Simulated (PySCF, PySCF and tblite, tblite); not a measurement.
**C₂H₅NSe: a path driven as rotation about a bond, and NMR exchange**

How fast is rotation about a bond in C₂H₅NSe (`CNC=[Se]`), and when do the exchanging lines merge?

Programs: PySCF 2.14.0 with density-fitted response routines of our own, and tblite 0.8.0. All values are computed, except where a source is named. Atoms count from 0 throughout.

## Step 1: The molecule as given

9 atoms, charge 0, multiplicity 1; geometry from: force field or distance geometry start.

Bonds of the start (Å): C0–H4 1.12, C0–H5 1.09, C0–H6 1.12, C0–N1 1.44, C2–H8 1.07, C2–Se3 1.93, N1–C2 1.42, N1–H7 1.08.

## Step 2: GFN2-xTB relaxation, start minimum

The job: settings as JSON, then the geometry in Å.

```
{"job": {"xc": "GFN2-xTB", "basis": "xTB", "kind": "relax"}, "charge": 0, "multiplicity": 1}
C     -1.180600    -0.003800    -0.057100
N      0.166100    -0.155500     0.444300
C      1.275500     0.371300    -0.262800
Se     2.628200    -0.983200    -0.517900
H     -1.598400    -1.042300    -0.063600
H     -1.226000     0.496400    -1.028200
H     -1.694100     0.630600     0.708000
H      0.297600    -0.681000     1.376000
H      1.345200     1.373500    -0.623900
```

Command:

```sh
> OMP_NUM_THREADS=1 python ens_run.py task.json out
```

This one command runs the whole study; its stages follow in the order run.

The program printed:

```text
step      E/eV     max force
  0    -350.08472    4.746
  1    -350.52704    1.692
  2    -350.72832    1.632
  3    -350.80924    1.064
  4    -350.88612    0.848
  5    -350.92011    0.835
  6    -351.02908    1.246
  7    -351.05275    0.552
  8    -351.07723    0.487
  9    -351.13830    0.798
 10    -351.16038    0.648
 11    -351.18834    0.490
 12    -351.20896    0.523
 13    -351.23510    0.500
 14    -351.25993    0.459
 15    -351.27920    0.414
 16    -351.29693    0.458
 17    -351.31802    0.499
 18    -351.33873    0.402
 19    -351.35596    0.331
 20    -351.36709    0.263
 21    -351.37493    0.284
 22    -351.38055    0.363
 23    -351.38669    0.203
 24    -351.38977    0.143
 25    -351.39163    0.114
 26    -351.39222    0.099
 27    -351.39260    0.040
 28    -351.39281    0.057
 29    -351.39314    0.067
 30    -351.39346    0.054
 31    -351.39371    0.038
 32    -351.39387    0.039
 33    -351.39400    0.041
 34    -351.39414    0.033
 35    -351.39429    0.034
 36    -351.39442    0.027
 37    -351.39448    0.018
 38    -351.39451    0.013
 39    -351.39452    0.012
 40    -351.39453    0.011
 41    -351.39455    0.013
 42    -351.39456    0.012
 43    -351.39457    0.012
 44    -351.39459    0.012
 45    -351.39461    0.020
 46    -351.39464    0.025
 47    -351.39467    0.021
 48    -351.39471    0.020
 49    -351.39475    0.026
 50    -351.39483    0.037
 51    -351.39496    0.055
 52    -351.39513    0.058
 53    -351.39528    0.039
 54    -351.39538    0.023
 55    -351.39543    0.030
 56    -351.39549    0.032
 57    -351.39552    0.021
 58    -351.39553    0.005
 59    -351.39553    0.001
```

The energy fell by 1.311 eV, and the atoms moved 0.47 Å (root mean square).

## Step 3: Relaxed scan, rotation

The job: settings as JSON, then the geometry in Å.

```
{"job": {"xc": "GFN2-xTB", "basis": "xTB", "coordinate": [["t", [3, 2, 1, 0], 0.25], ["t", [3, 2, 1, 7], 0.25], ["t", [8, 2, 1, 0], 0.25], ["t", [8, 2, 1, 7], 0.25]], "kind": "drive"}, "charge": 0, "multiplicity": 1}
C     -1.171350     0.098675     0.051115
N      0.183972    -0.289699     0.328120
C      1.257215     0.115700    -0.331608
Se     2.915187    -0.392966     0.048192
H     -1.776674    -0.777102    -0.193739
H     -1.186798     0.786044    -0.792673
H     -1.611595     0.593440     0.919887
H      0.335335    -0.931407     1.096497
H      1.068271     0.803310    -1.150971
```

The program printed:

```text
point  coordinate     E/eV
  0     14.100     -351.34830
  1     28.400     -351.21117
  2     42.800     -350.99895
  3     57.800     -350.74558
  4     73.600     -350.52057
  5     90.000     -350.43241
  6    106.400     -350.52611
  7    122.100     -350.74505
  8    137.000     -350.97844
  9    151.500     -351.17434
 10    165.800     -351.29895
 11    180.000     -351.33822
```

Hardware: 1 thread of Arm Neoverse N1, shared host.

The highest point is number 5, 21.1 kcal/mol above the first.

## Step 4: Nudged elastic band, leg 1

Changed since step 3:

```diff
@@ -1,2 +1,2 @@
-{"job": {"xc": "GFN2-xTB", "basis": "xTB", "coordinate": [["t", [3, 2, 1, 0], 0.25], ["t", [3, 2, 1, 7], 0.25], ["t", [8, 2, 1, 0], 0.25], ["t", [8, 2, 1, 7], 0.25]], "kind": "drive"}, "charge": 0, "multiplicity": 1}
+{"job": {"xc": "GFN2-xTB", "basis": "xTB", "kind": "neb"}, "charge": 0, "multiplicity": 1}
 C     -1.171350     0.098675     0.051115
```

The program printed:

```text
image   E - E0 / eV
  0       0.0000
  1       0.1495
  2       0.5984
  3       0.9630
  4       0.3113
  5       0.0573
  6       0.0514
```

Hardware: 1 thread of Arm Neoverse N1, shared host.

The highest point is number 3, 22.2 kcal/mol above the first.

## Step 5: Saddle search, leg 1

The job: settings as JSON, then the geometry in Å.

```
{"job": {"xc": "GFN2-xTB", "basis": "xTB", "kind": "saddle"}, "charge": 0, "multiplicity": 1}
C     -1.097549    -0.066924     0.013553
N      0.148821     0.437810     0.581113
C      1.256525     0.261518    -0.253177
Se     1.907676    -1.260061    -0.865536
H     -1.037120    -1.122652    -0.281990
H     -1.335759     0.528559    -0.867276
H     -1.888602     0.056606     0.749218
H      0.309778    -0.027815     1.473022
H      1.736230     1.192957    -0.548927
```

The program printed:

```text
step      E/eV     max force
  0    -350.43254   0.0153
  1    -350.43252   0.0032
lowest wavenumbers (cm-1): -416.2 196.0 210.5 433.2 671.1 699.2
```

Point group C1; 1 imaginary mode, 416i cm⁻¹, carried by H8, H7, N1, C2. Steps downhill from it reached both ends.

## Step 6: Saddle search, other pyramid

The job: settings as JSON, then the geometry in Å.

```
{"job": {"xc": "GFN2-xTB", "basis": "xTB", "kind": "saddle"}, "charge": 0, "multiplicity": 1}
C      0.468871     1.074121     1.855122
N      0.150047     0.432673     0.583213
C      1.256754     0.262736    -0.253768
Se     1.916584    -1.254624    -0.867338
H      0.956472     2.050401     1.732525
H      1.138045     0.417849     2.410683
H     -0.452689     1.199811     2.418665
H     -0.559367     0.990870     0.110521
H      1.730014     1.197387    -0.550034
```

The program printed:

```text
step      E/eV     max force
  0    -350.36592   0.6977
  1    -350.40081   0.1970
  2    -350.40349   0.0532
  3    -350.40351   0.0086
  4    -350.40351   0.0033
lowest wavenumbers (cm-1): -332.2 196.4 233.8 338.7 569.2 788.7
```

Point group C1; 1 imaginary mode, 332i cm⁻¹, carried by H8, H7, C2, C0. Steps downhill from it reached both ends.

## Step 7: Shieldings, start: PBE0/pcSseg-1

The job: settings as JSON, then the geometry in Å.

```
{"job": {"kind": "nmr", "xc": "PBE0", "basis": "pcSseg-1", "pop": false}, "charge": 0, "multiplicity": 1}
C     -1.171350     0.098675     0.051115
N      0.183972    -0.289699     0.328120
C      1.257215     0.115700    -0.331608
Se     2.915187    -0.392966     0.048192
H     -1.776674    -0.777102    -0.193739
H     -1.186798     0.786044    -0.792673
H     -1.611595     0.593440     0.919887
H      0.335335    -0.931407     1.096497
H      1.068271     0.803310    -1.150971
```

The program printed:

```text
coarse grid: 35176 points
cycle   1  E = -2534.7559705620  dE = -5.386e-01  |g| = 6.589e-01  |ddm| = 2.736e+00
cycle   2  E = -2534.6790296100  dE =  7.694e-02  |g| = 6.233e-01  |ddm| = 1.355e+00
cycle   3  E = -2534.7498263410  dE = -7.080e-02  |g| = 4.420e-01  |ddm| = 1.244e+00
cycle   4  E = -2534.8001495494  dE = -5.032e-02  |g| = 3.389e-02  |ddm| = 4.375e-01
cycle   5  E = -2534.8002333552  dE = -8.381e-05  |g| = 1.625e-02  |ddm| = 2.725e-02
cycle   6  E = -2534.8002872119  dE = -5.386e-05  |g| = 5.971e-03  |ddm| = 1.455e-02
cycle   7  E = -2534.8002943979  dE = -7.186e-06  |g| = 8.634e-04  |ddm| = 4.076e-03
final grid: 73344 points
cycle   8  E = -2534.8002843573  dE =  3.807e-07  |g| = 1.488e-03  |ddm| = 3.316e-03
cycle   9  E = -2534.8002824166  dE =  1.941e-06  |g| = 3.066e-03  |ddm| = 5.413e-03
cycle  10  E = -2534.8002849930  dE = -2.576e-06  |g| = 2.795e-04  |ddm| = 3.474e-03
cycle  11  E = -2534.8002850099  dE = -1.698e-08  |g| = 3.110e-05  |ddm| = 1.996e-04
cycle  12  E = -2534.8002850103  dE = -3.356e-10  |g| = 5.892e-06  |ddm| = 4.811e-05
converged SCF energy = -2534.8002850103

GIAO shielding tensors (ppm)
atom      isotropic    diamagn.    paramagn.     s11        s22        s33       span
  0 C      148.985     245.500     -96.515    128.143    131.083    187.727     59.584
  1 N      102.531     325.112    -222.581    -30.265    146.885    190.973    221.238
  2 C      -26.003     253.271    -279.274   -199.929      4.592    117.330    317.259
  3 Se     984.222    2998.316   -2014.094    243.328    927.466   1781.873   1538.545
  4 H       28.397      28.653      -0.256     23.923     26.464     34.806     10.882
  5 H       28.336      29.696      -1.360     25.088     27.677     32.243      7.156
  6 H       28.398      28.654      -0.257     23.924     26.463     34.805     10.881
  7 H       24.856      32.892      -8.036     19.724     25.859     28.986      9.262
  8 H       22.118      29.852      -7.734     15.849     19.444     31.060     15.211
```

It took 11 s on 1 thread of Arm Neoverse N1, shared host; peak memory 0.57 GiB.

This run: HOMO -5.67 eV, LUMO -0.95 eV; dipole 5.19 D.

## Step 8: Shieldings, saddle of leg 1: PBE0/pcSseg-1

The job: settings as JSON, then the geometry in Å.

```
{"job": {"kind": "nmr", "xc": "PBE0", "basis": "pcSseg-1", "pop": false}, "charge": 0, "multiplicity": 1}
C     -1.098359    -0.066036     0.014328
N      0.150047     0.432673     0.583213
C      1.256754     0.262736    -0.253768
Se     1.916584    -1.254624    -0.867338
H     -1.046445    -1.125159    -0.271101
H     -1.329078     0.522911    -0.872829
H     -1.890398     0.071402     0.746745
H      0.310882    -0.041289     1.470783
H      1.730014     1.197387    -0.550034
```

The program printed:

```text
coarse grid: 35176 points
cycle   1  E = -2534.7237164355  dE = -6.135e-01  |g| = 6.871e-01  |ddm| = 2.764e+00
cycle   2  E = -2534.6889647187  dE =  3.475e-02  |g| = 5.517e-01  |ddm| = 7.371e-01
cycle   3  E = -2534.7166562590  dE = -2.769e-02  |g| = 3.831e-01  |ddm| = 7.665e-01
cycle   4  E = -2534.7572041688  dE = -4.055e-02  |g| = 8.110e-02  |ddm| = 4.082e-01
cycle   5  E = -2534.7584742341  dE = -1.270e-03  |g| = 2.051e-02  |ddm| = 8.920e-02
cycle   6  E = -2534.7585713076  dE = -9.707e-05  |g| = 3.774e-03  |ddm| = 2.182e-02
cycle   7  E = -2534.7585739497  dE = -2.642e-06  |g| = 1.180e-03  |ddm| = 3.379e-03
final grid: 73344 points
cycle   8  E = -2534.7585686071  dE =  7.576e-07  |g| = 2.098e-03  |ddm| = 3.641e-03
cycle   9  E = -2534.7585640815  dE =  4.526e-06  |g| = 4.578e-03  |ddm| = 6.534e-03
cycle  10  E = -2534.7585697197  dE = -5.638e-06  |g| = 4.955e-04  |ddm| = 4.569e-03
cycle  11  E = -2534.7585697765  dE = -5.681e-08  |g| = 3.679e-05  |ddm| = 3.832e-04
cycle  12  E = -2534.7585697770  dE = -4.657e-10  |g| = 1.002e-05  |ddm| = 5.730e-05
converged SCF energy = -2534.7585697770

GIAO shielding tensors (ppm)
atom      isotropic    diamagn.    paramagn.     s11        s22        s33       span
  0 C      141.299     246.233    -104.934    100.931    142.035    180.932     80.001
  1 N      162.273     321.851    -159.578     70.588    169.005    247.228    176.641
  2 C     -123.203     251.163    -374.366   -385.586    -94.409    110.386    495.972
  3 Se    -996.265    2999.366   -3995.631  -3941.467  -1077.495   2030.168   5971.635
  4 H       28.430      29.618      -1.188     23.961     28.334     32.995      9.034
  5 H       29.171      29.616      -0.445     24.757     27.682     35.075     10.318
  6 H       28.496      29.182      -0.686     25.368     26.689     33.431      8.063
  7 H       29.956      32.584      -2.628     23.951     26.887     39.031     15.080
  8 H       19.367      28.523      -9.156     12.282     16.763     29.057     16.775
```

It took 11 s on 1 thread of Arm Neoverse N1, shared host; peak memory 0.58 GiB.

This run: HOMO -6.42 eV, LUMO -2.62 eV; dipole 1.52 D.

## Step 9: Shieldings, end: PBE0/pcSseg-1

The job: settings as JSON, then the geometry in Å.

```
{"job": {"kind": "nmr", "xc": "PBE0", "basis": "pcSseg-1", "pop": false}, "charge": 0, "multiplicity": 1}
C     -1.096982    -0.248381     0.047180
N      0.176051     0.221576     0.523203
C      1.301939     0.217935    -0.181098
Se     1.529729    -0.352671    -1.847913
H     -1.452284    -1.075312     0.664583
H     -0.978856    -0.592332    -0.978696
H     -1.833113     0.556916     0.074042
H      0.196486     0.576449     1.469076
H      2.160487     0.615962     0.352474
```

The program printed:

```text
coarse grid: 35176 points
cycle   1  E = -2534.7557903200  dE = -5.358e-01  |g| = 6.669e-01  |ddm| = 2.752e+00
cycle   2  E = -2534.6799538051  dE =  7.584e-02  |g| = 6.255e-01  |ddm| = 1.368e+00
cycle   3  E = -2534.7523818934  dE = -7.243e-02  |g| = 4.357e-01  |ddm| = 1.262e+00
cycle   4  E = -2534.8013926438  dE = -4.901e-02  |g| = 3.735e-02  |ddm| = 4.396e-01
cycle   5  E = -2534.8015269164  dE = -1.343e-04  |g| = 1.545e-02  |ddm| = 3.101e-02
cycle   6  E = -2534.8015745298  dE = -4.761e-05  |g| = 6.725e-03  |ddm| = 1.526e-02
cycle   7  E = -2534.8015837469  dE = -9.217e-06  |g| = 1.206e-03  |ddm| = 4.628e-03
final grid: 73344 points
cycle   8  E = -2534.8015679706  dE =  4.303e-07  |g| = 1.691e-03  |ddm| = 3.317e-03
cycle   9  E = -2534.8015659100  dE =  2.061e-06  |g| = 3.135e-03  |ddm| = 5.455e-03
cycle  10  E = -2534.8015687912  dE = -2.881e-06  |g| = 4.725e-04  |ddm| = 3.748e-03
cycle  11  E = -2534.8015688368  dE = -4.560e-08  |g| = 4.729e-05  |ddm| = 3.674e-04
cycle  12  E = -2534.8015688373  dE = -4.911e-10  |g| = 1.014e-05  |ddm| = 4.199e-05
converged SCF energy = -2534.8015688373

GIAO shielding tensors (ppm)
atom      isotropic    diamagn.    paramagn.     s11        s22        s33       span
  0 C      156.625     246.206     -89.581    127.630    159.984    182.259     54.630
  1 N       97.145     325.342    -228.196    -37.682    144.399    184.719    222.401
  2 C      -23.680     251.850    -275.531   -200.898      3.756    126.101    326.999
  3 Se    1044.008    2999.133   -1955.125    -44.667   1012.845   2163.846   2208.512
  4 H       28.973      28.860       0.113     24.080     26.910     35.929     11.849
  5 H       25.848      28.398      -2.550     19.381     27.763     30.400     11.019
  6 H       28.971      28.890       0.082     24.073     26.933     35.908     11.834
  7 H       25.457      32.724      -7.268     19.332     25.617     31.421     12.089
  8 H       21.767      28.611      -6.845     16.563     17.716     31.021     14.458
```

Wall time 11 s (1 thread of Arm Neoverse N1, shared host); peak memory 0.59 GiB.

This run: HOMO -5.68 eV, LUMO -0.92 eV; dipole 4.83 D.

## Step 10: Single-point energy: PBE0/pcSseg-1

The job: settings as JSON, then the geometry in Å.

```
{"job": {"kind": "sp", "xc": "PBE0", "basis": "pcSseg-1", "pop": false}, "charge": 0, "multiplicity": 1}
C      0.473773     1.055475     1.845681
N      0.140102     0.448154     0.563025
C      1.254275     0.309015    -0.271628
Se     1.882796    -1.255314    -0.732053
H      0.946029     2.043188     1.748751
H      1.160923     0.390469     2.367914
H     -0.437602     1.149707     2.431817
H     -0.572740     1.008436     0.098793
H      1.757173     1.222092    -0.612709
```

The program printed:

```text
coarse grid: 35176 points
cycle   1  E = -2534.7180965023  dE = -5.953e-01  |g| = 6.959e-01  |ddm| = 2.794e+00
cycle   2  E = -2534.6831190916  dE =  3.498e-02  |g| = 5.645e-01  |ddm| = 8.452e-01
cycle   3  E = -2534.7170570330  dE = -3.394e-02  |g| = 3.754e-01  |ddm| = 8.113e-01
cycle   4  E = -2534.7552257949  dE = -3.817e-02  |g| = 7.968e-02  |ddm| = 4.000e-01
cycle   5  E = -2534.7564445841  dE = -1.219e-03  |g| = 2.171e-02  |ddm| = 8.760e-02
cycle   6  E = -2534.7565508900  dE = -1.063e-04  |g| = 3.389e-03  |ddm| = 2.108e-02
cycle   7  E = -2534.7565531401  dE = -2.250e-06  |g| = 1.147e-03  |ddm| = 3.092e-03
final grid: 73344 points
cycle   8  E = -2534.7565429788  dE =  5.152e-07  |g| = 1.857e-03  |ddm| = 3.665e-03
cycle   9  E = -2534.7565400409  dE =  2.938e-06  |g| = 3.797e-03  |ddm| = 5.581e-03
cycle  10  E = -2534.7565438137  dE = -3.773e-06  |g| = 4.997e-04  |ddm| = 3.886e-03
cycle  11  E = -2534.7565438745  dE = -6.078e-08  |g| = 3.751e-05  |ddm| = 3.953e-04
cycle  12  E = -2534.7565438749  dE = -4.511e-10  |g| = 8.966e-06  |ddm| = 5.315e-05
converged SCF energy = -2534.7565438749
```

Run time: 5.6 s. Hardware: 1 thread of Arm Neoverse N1, shared host; peak memory 0.53 GiB.

Key values: HOMO -6.21 eV, LUMO -2.45 eV; dipole 2.90 D.

(Part 1 of 3 ends here.)
